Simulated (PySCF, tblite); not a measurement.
# C4H10B2BrF: geometry, infrared bands and NMR shifts

What infrared bands and NMR shifts should C4H10B2BrF (`CC(C)CB(F)BBr`) show?

The runs use tblite 0.8.0 and PySCF 2.14.0, with density-fitted response routines of our own; the level of theory stands in each step. All values are computed, except where a source is named. Atoms are numbered from 0 throughout.

### 1 The starting structure

18 atoms, charge 0, multiplicity 1; geometry from: force field or distance geometry start.

Bonds of the start (Å): C0–C1 1.53, C1–C2 1.52, C1–C3 1.55, C3–B4 1.60, B4–F5 1.45, B4–B6 1.65, B6–Br7 2.01, C0–H8 1.11, C0–H9 1.11, C0–H10 1.12, C1–H11 1.13, C2–H12 1.11, C2–H13 1.11, C2–H14 1.11, C3–H15 1.09, C3–H16 1.12, B6–H17 1.19.

### 2 Geometry optimisation with GFN2-xTB

What the job is given:

```
{"job": {"kind": "relax", "xc": "GFN2-xTB", "basis": "xTB"}, "charge": 0, "multiplicity": 1}
C     -1.914000    -1.044400    -0.167900
C     -0.725800    -0.123600     0.094800
C     -1.126000     1.338900    -0.059200
C      0.448600    -0.494000    -0.840400
B      1.819500     0.227100    -0.440000
F      2.416200     1.155300    -1.381400
B      2.602900    -0.120600     0.971400
Br     4.335400     0.782800     1.429100
H     -1.638400    -2.106800     0.002700
H     -2.279300    -0.926100    -1.210200
H     -2.760800    -0.795700     0.520900
H     -0.416200    -0.291700     1.163500
H     -1.443700     1.549200    -1.101700
H     -1.983700     1.578600     0.606400
H     -0.299200     2.026100     0.209300
H      0.186900    -0.244000    -1.869400
H      0.634600    -1.593400    -0.784200
H      2.134200    -0.911300     1.727300
```

Started as:

```
> OMP_NUM_THREADS=1 python probes_run.py task.json out
```

One launch serves the whole session: the jobs run in the order shown.

Standard output:

```text
step      E/eV     max force
  0    -679.88110    2.866
  1    -680.18534    1.517
  2    -680.28330    1.940
  3    -680.32629    0.513
  4    -680.34870    0.378
  5    -680.35949    0.292
  6    -680.36679    0.305
  7    -680.37229    0.200
  8    -680.37558    0.195
  9    -680.37784    0.157
 10    -680.37901    0.082
 11    -680.37964    0.063
 12    -680.38008    0.063
 13    -680.38042    0.060
 14    -680.38067    0.039
 15    -680.38089    0.047
 16    -680.38115    0.044
 17    -680.38142    0.046
 18    -680.38165    0.040
 19    -680.38182    0.031
 20    -680.38199    0.036
 21    -680.38220    0.042
 22    -680.38244    0.038
 23    -680.38266    0.035
 24    -680.38286    0.029
 25    -680.38307    0.037
 26    -680.38326    0.032
 27    -680.38342    0.028
 28    -680.38353    0.026
 29    -680.38364    0.035
 30    -680.38382    0.042
 31    -680.38410    0.056
 32    -680.38442    0.055
 33    -680.38469    0.039
 34    -680.38490    0.044
 35    -680.38512    0.045
 36    -680.38539    0.052
 37    -680.38571    0.051
 38    -680.38601    0.044
 39    -680.38626    0.044
 40    -680.38650    0.039
 41    -680.38681    0.054
 42    -680.38722    0.055
 43    -680.38776    0.064
 44    -680.38851    0.075
 45    -680.38954    0.084
 46    -680.39097    0.125
 47    -680.39289    0.134
 48    -680.39540    0.143
 49    -680.39848    0.137
 50    -680.40181    0.130
 51    -680.40195    0.337
 52    -680.40392    0.251
 53    -680.40942    0.135
 54    -680.41228    0.113
 55    -680.41881    0.385
 56    -680.42305    0.155
 57    -680.42566    0.127
 58    -680.43526    0.434
 59    -680.43978    0.134
 60    -680.44317    0.132
 61    -680.45187    0.229
 62    -680.45719    0.189
 63    -680.46905    0.184
 64    -680.47693    0.228
 65    -680.48106    0.305
 66    -680.48873    0.210
 67    -680.49783    0.254
 68    -680.50858    0.287
 69    -680.51478    0.229
 70    -680.52040    0.142
 71    -680.52101    0.218
 72    -680.52466    0.106
 73    -680.52648    0.132
 74    -680.53042    0.178
 75    -680.53299    0.166
 76    -680.53596    0.122
 77    -680.53846    0.137
 78    -680.54136    0.128
 79    -680.54464    0.180
 80    -680.54916    0.181
 81    -680.55311    0.120
 82    -680.55568    0.093
 83    -680.55751    0.096
 84    -680.55922    0.109
 85    -680.56085    0.120
 86    -680.56200    0.098
 87    -680.56276    0.068
 88    -680.56330    0.061
 89    -680.56380    0.053
 90    -680.56432    0.056
 91    -680.56499    0.070
 92    -680.56584    0.076
 93    -680.56673    0.064
 94    -680.56737    0.043
 95    -680.56772    0.029
 96    -680.56795    0.029
 97    -680.56815    0.031
 98    -680.56831    0.032
 99    -680.56845    0.028
100    -680.56858    0.020
101    -680.56871    0.020
102    -680.56880    0.016
103    -680.56885    0.016
104    -680.56888    0.016
105    -680.56893    0.017
106    -680.56900    0.020
107    -680.56908    0.021
108    -680.56915    0.021
109    -680.56924    0.027
110    -680.56936    0.031
111    -680.56951    0.034
112    -680.56972    0.042
113    -680.57002    0.049
114    -680.57051    0.065
115    -680.57127    0.068
116    -680.57223    0.075
117    -680.57325    0.076
118    -680.57408    0.039
119    -680.57442    0.035
120    -680.57437    0.110
121    -680.57475    0.042
122    -680.57487    0.023
123    -680.57510    0.023
124    -680.57540    0.026
125    -680.57571    0.036
126    -680.57605    0.031
127    -680.57627    0.041
128    -680.57648    0.036
129    -680.57692    0.043
130    -680.57745    0.075
131    -680.57703    0.175
132    -680.57846    0.053
133    -680.57902    0.050
134    -680.57961    0.226
135    -680.58122    0.047
136    -680.58190    0.044
137    -680.58014    0.293
138    -680.58296    0.034
139    -680.58334    0.028
140    -680.58377    0.084
141    -680.58402    0.029
142    -680.58425    0.024
143    -680.58458    0.042
144    -680.58473    0.068
145    -680.58488    0.029
146    -680.58505    0.028
147    -680.58531    0.029
148    -680.58549    0.029
149    -680.58570    0.028
150    -680.58586    0.031
151    -680.58599    0.032
152    -680.58608    0.032
153    -680.58614    0.019
154    -680.58618    0.021
155    -680.58621    0.011
156    -680.58623    0.008
```

Step by step: (not every step is listed)

| step | energy from step 0 (eV) | largest force (eV/Å) |
| --- | --- | --- |
| 0 | 0.0000 | 2.8662 |
| 1 | -0.3042 | 1.5173 |
| 2 | -0.4022 | 1.9405 |
| 3 | -0.4452 | 0.5125 |
| 4 | -0.4676 | 0.3779 |
| 5 | -0.4784 | 0.2925 |
| 6 | -0.4857 | 0.3052 |
| 7 | -0.4912 | 0.2000 |
| 8 | -0.4945 | 0.1950 |
| 22 | -0.5013 | 0.0377 |
| 36 | -0.5043 | 0.0524 |
| 50 | -0.5207 | 0.1301 |
| 64 | -0.5958 | 0.2278 |
| 78 | -0.6603 | 0.1282 |
| 92 | -0.6847 | 0.0757 |
| 106 | -0.6879 | 0.0196 |
| 120 | -0.6933 | 0.1103 |
| 134 | -0.6985 | 0.2258 |
| 148 | -0.7044 | 0.0294 |
| 151 | -0.7049 | 0.0320 |
| 152 | -0.7050 | 0.0320 |
| 153 | -0.7050 | 0.0192 |
| 154 | -0.7051 | 0.0206 |
| 155 | -0.7051 | 0.0115 |
| 156 | -0.7051 | 0.0079 |

Distances of close pairs at the start and the end, largest changes first:

| bond | before (Å) | after (Å) | change (Å) |
| --- | --- | --- | --- |
| B6–Br7 | 2.007 | 1.866 | -0.141 |
| B4–F5 | 1.450 | 1.332 | -0.119 |
| C0–H10 | 1.120 | 1.088 | -0.032 |
| C1–H11 | 1.125 | 1.097 | -0.028 |
| C2–H13 | 1.112 | 1.088 | -0.024 |
| C0–H8 | 1.111 | 1.088 | -0.023 |
| C0–H9 | 1.111 | 1.088 | -0.023 |
| C2–H12 | 1.110 | 1.088 | -0.022 |

The final coordinates are the input of the step that follows.

### 3 Infrared spectrum with GFN2-xTB

What the job is given:

```
{"job": {"kind": "ir", "xc": "GFN2-xTB", "basis": "xTB"}, "charge": 0, "multiplicity": 1}
C     -1.946559    -0.930591    -0.175478
C     -0.658947    -0.158314     0.106469
C     -0.931778     1.344103     0.069660
C      0.424742    -0.530374    -0.916749
B      1.919202    -0.076302    -0.601981
F      2.682802     0.104144    -1.678017
B      2.549830     0.027898     0.943847
Br     2.442421     1.556563     2.008367
H     -1.784444    -2.002022    -0.077754
H     -2.296108    -0.725391    -1.185328
H     -2.727454    -0.638510     0.522814
H     -0.306670    -0.426701     1.110512
H     -1.310711     1.632545    -0.908673
H     -1.673752     1.616010     0.816832
H     -0.027310     1.914084     0.266820
H      0.114942    -0.178649    -1.904576
H      0.464905    -1.624209    -0.994132
H      3.056128    -0.897968     1.468276
```

Standard output:

```text
mode    cm-1     km/mol
  1      25.9      1.74
  2      51.8      0.79
  3      85.8      2.26
  4      92.6      4.54
  5     135.0      3.91
  6     194.6      0.23
  7     210.2      0.38
  8     248.2      0.38
  9     299.0      3.95
 10     350.8      2.96
 11     383.1      3.07
 12     442.2      5.70
 13     463.9     13.30
 14     593.2     12.98
 15     656.4     67.20
 16     753.1     35.08
 17     774.9     10.37
 18     886.1      2.09
 19     949.0      2.50
 20     962.8     17.32
 21     985.0      2.02
 22    1024.3     30.85
 23    1052.7     37.81
 24    1066.3     24.90
 25    1127.2     18.59
 26    1182.6     28.65
 27    1203.2    109.70
 28    1205.4      1.47
 29    1273.1     46.66
 30    1332.0      6.93
 31    1342.1     26.42
 32    1411.7      3.95
 33    1424.9      3.96
 34    1450.8      7.77
 35    1494.5      2.09
 36    1498.7      1.42
 37    1506.4      1.36
 38    1508.3      4.73
 39    2581.2     75.18
 40    2906.8     64.60
 41    2916.4     30.48
 42    2970.4     25.08
 43    3026.1     12.14
 44    3029.6     22.32
 45    3032.1     78.33
 46    3036.4      7.49
 47    3040.8     58.46
 48    3046.8     30.16
```

Which atoms move in the most intense modes:

| cm⁻¹ | km/mol | atoms |
| --- | --- | --- |
| 656 | 67.2 | H17 42 %, B6 39 % |
| 1053 | 37.8 | H15 21 %, H16 19 %, B4 17 % |
| 1203 | 109.7 | B4 44 %, F5 18 %, C1 11 % |
| 1273 | 46.7 | H15 28 %, H11 15 %, B4 14 %, C3 11 % |
| 2581 | 75.2 | H17 92 % |
| 2907 | 64.6 | H11 88 % |
| 3032 | 78.3 | H12 50 %, H9 32 % |
| 3041 | 58.5 | H10 48 %, H13 30 % |

### 4 Shielding tensors: PBE0/pcSseg-1

The job, as its differences from that of step 3:

```diff
@@ -1,2 +1,2 @@
-{"job": {"kind": "ir", "xc": "GFN2-xTB", "basis": "xTB"}, "charge": 0, "multiplicity": 1}
+{"job": {"kind": "nmr", "xc": "PBE0", "basis": "pcSseg-1"}, "charge": 0, "multiplicity": 1}
 C     -1.946559    -0.930591    -0.175478
```

With the program's defaults for keys left out, this is: GIAO PBE0/pcSseg-1 NMR shielding, non-relativistic, gas phase.

Standard output:

```text
coarse grid: 68432 points
cycle   1  E = -2881.1731300869  dE = -5.228e-01  |g| = 8.839e-01  |ddm| = 3.732e+00
cycle   2  E = -2881.1396474261  dE =  3.348e-02  |g| = 8.342e-01  |ddm| = 1.070e+00
cycle   3  E = -2881.2431822100  dE = -1.035e-01  |g| = 2.123e-01  |ddm| = 7.485e-01
cycle   4  E = -2881.2493209971  dE = -6.139e-03  |g| = 5.668e-02  |ddm| = 1.514e-01
cycle   5  E = -2881.2498330752  dE = -5.121e-04  |g| = 1.064e-02  |ddm| = 4.996e-02
cycle   6  E = -2881.2498600351  dE = -2.696e-05  |g| = 2.379e-03  |ddm| = 1.229e-02
cycle   7  E = -2881.2498612958  dE = -1.261e-06  |g| = 7.513e-04  |ddm| = 2.523e-03
final grid: 145648 points
cycle   8  E = -2881.2497905933  dE = -5.725e-08  |g| = 8.712e-04  |ddm| = 2.364e-03
cycle   9  E = -2881.2497905088  dE =  8.444e-08  |g| = 1.047e-03  |ddm| = 1.543e-03
cycle  10  E = -2881.2497907736  dE = -2.648e-07  |g| = 6.646e-05  |ddm| = 8.883e-04
cycle  11  E = -2881.2497907746  dE = -1.063e-09  |g| = 1.075e-05  |ddm| = 7.739e-05
cycle  12  E = -2881.2497907747  dE = -1.137e-11  |g| = 5.061e-06  |ddm| = 1.202e-05
converged SCF energy = -2881.2497907747

GIAO shielding tensors (ppm)
atom      isotropic    diamagn.    paramagn.     s11        s22        s33       span
  0 C      158.102     247.193     -89.091    138.892    148.755    186.659     47.766
  1 C      158.171     245.880     -87.710    155.573    157.834    161.105      5.532
  2 C      159.661     249.128     -89.467    145.045    149.203    184.735     39.689
  3 C      144.420     255.754    -111.333    124.933    140.941    167.387     42.453
  4 B       32.571     188.696    -156.125    -50.355     57.677     90.390    140.745
  5 F      154.012     463.136    -309.124    -10.151     -1.112    473.301    483.452
  6 B        6.110     195.345    -189.235    -91.057    -22.367    131.753    222.810
  7 Br    1890.322    3124.633   -1234.311   1048.758   1552.526   3069.681   2020.923
  8 H       30.585      30.400       0.185     26.365     28.151     37.240     10.875
  9 H       30.955      30.655       0.300     27.815     28.908     36.143      8.328
 10 H       30.622      30.113       0.508     26.178     28.307     37.380     11.202
 11 H       30.111      33.973      -3.862     26.058     29.217     35.058      9.000
 12 H       31.091      31.750      -0.658     28.037     29.173     36.064      8.027
 13 H       30.633      31.207      -0.573     26.747     28.113     37.040     10.293
 14 H       30.199      31.896      -1.698     24.710     28.968     36.918     12.208
 15 H       30.677      33.346      -2.669     27.729     30.388     33.914      6.185
 16 H       30.666      32.608      -1.942     26.644     29.538     35.816      9.172
 17 H       22.680      28.372      -5.691     16.908     25.160     25.972      9.064
```

Run time: 76 s. Hardware: 1 thread of Arm Neoverse N1, shared host; peak memory 0.87 GiB.

Shifts follow as δ = σ(reference) − σ, with reference shieldings (ppm) from runs at the same level and on the same kind of geometry: 1H TMS 31.72, 13C TMS 186.9, 19F CFCl3 170.9, 11B BF3·OEt2 100.1, 79Br HBr 2622. The references are single molecules in the gas phase, so shifts against H2O, NH3, PH3, H3PO4 or CFCl3 are not on the usual liquid scales and can be off by tens of ppm. Atoms listed in one row are averaged.

| atoms | environment | σ (ppm) | δ (ppm) | δ scaled to CDCl3 |
| --- | --- | --- | --- | --- |
| C3 | sp3 CH2 bonded to B | 144.4 | 42.5 | 39.6 |
| C1 | sp3 CH | 158.2 | 28.8 | 26.1 |
| C0, C2 | methyl carbon | 158.9 | 28.0 | 25.5 |
| H17 | hydrogen on a boron bonded to B, Br | 22.68 | 9.04 | – |
| H11 | hydrogen on an sp3 CH | 30.11 | 1.61 | 1.62 |
| H15, H16 | hydrogen on an sp3 CH2 bonded to B | 30.67 | 1.05 | 1.09 |
| H8, H9, H10, H12, H13, H14 | hydrogen on a methyl carbon | 30.68 | 1.04 | 1.08 |
| B6 | boron bonded to B, Br, H | 6.1 | 94.0 | – |
| B4 | boron bonded to C, B, F | 32.6 | 67.5 | – |
| F5 | fluorine bonded to B | 154.0 | 16.9 | – |
| Br7 | bromine bonded to B | 1890 | 732 | – |

The scaled column applies a straight-line fit of computed shieldings to shifts measured in CDCl3, with any fitted terms for Cl, Br or S neighbours, and one for carbons that bear F (root-mean-square error 0.16 ppm for H, 1.9 ppm for C).

Charges from the same density, by scheme (e):

| atoms | Mulliken | IAO | Hirshfeld | ESP fit |
| --- | --- | --- | --- | --- |
| C0, C2 | -0.21 | -0.42 | -0.12 | -0.53 |
| C1 | -0.40 | -0.08 | -0.02 | 0.55 |
| C3 | -0.40 | -0.42 | -0.15 | -0.69 |
| B4 | 0.55 | 0.43 | 0.19 | 0.57 |
| F5 | -0.28 | -0.30 | -0.13 | -0.28 |
| B6 | 0.02 | -0.13 | 0.07 | -0.02 |
| Br7 | -0.18 | 0.05 | 0.00 | -0.06 |

Mayer bond orders: C0–C1 1.04, C1–C2 1.03, C1–C3 1.00, C3–B4 0.97, B4–F5 1.15, B4–B6 0.97, B6–Br7 1.19.

### 5 Summary of results

| quantity | value |
| --- | --- |
| strongest single infrared mode (GFN2-xTB) | 1203 cm⁻¹, 110 km/mol |
| zero-point energy (GFN2-xTB) | 87.5 kcal/mol |
| 13C shifts against TMS (PBE0/pcSseg-1, means over atoms taken as alike) | 42.5, 28.8, 28.0 ppm |
| 1H shifts against TMS (PBE0/pcSseg-1, means over atoms taken as alike) | 9.04, 1.61, 1.05, 1.04 ppm |
| 11B shifts against BF3·OEt2 (PBE0/pcSseg-1) | 94.0, 67.5 ppm |
| 19F shifts against CFCl3 (PBE0/pcSseg-1) | 16.9 ppm |
| 79Br shifts against HBr (PBE0/pcSseg-1) | 732 ppm |

Over 156 steps the energy fell by 0.705 eV; of the close pairs, B6–Br7 changed most, 2.007 to 1.866 Å. All 48 modes are real, so the xTB geometry is a minimum. GFN2-xTB is a fitted tight-binding method: band positions and strengths are rough. Its intensities can rank the bands wrongly. At PBE0/pcSseg-1: The widest tensor belongs to Br7: span 2021 ppm, with a paramagnetic part of -1234 ppm. Spin-orbit coupling is left out, which matters for shieldings and couplings at and beside the heavy atoms.
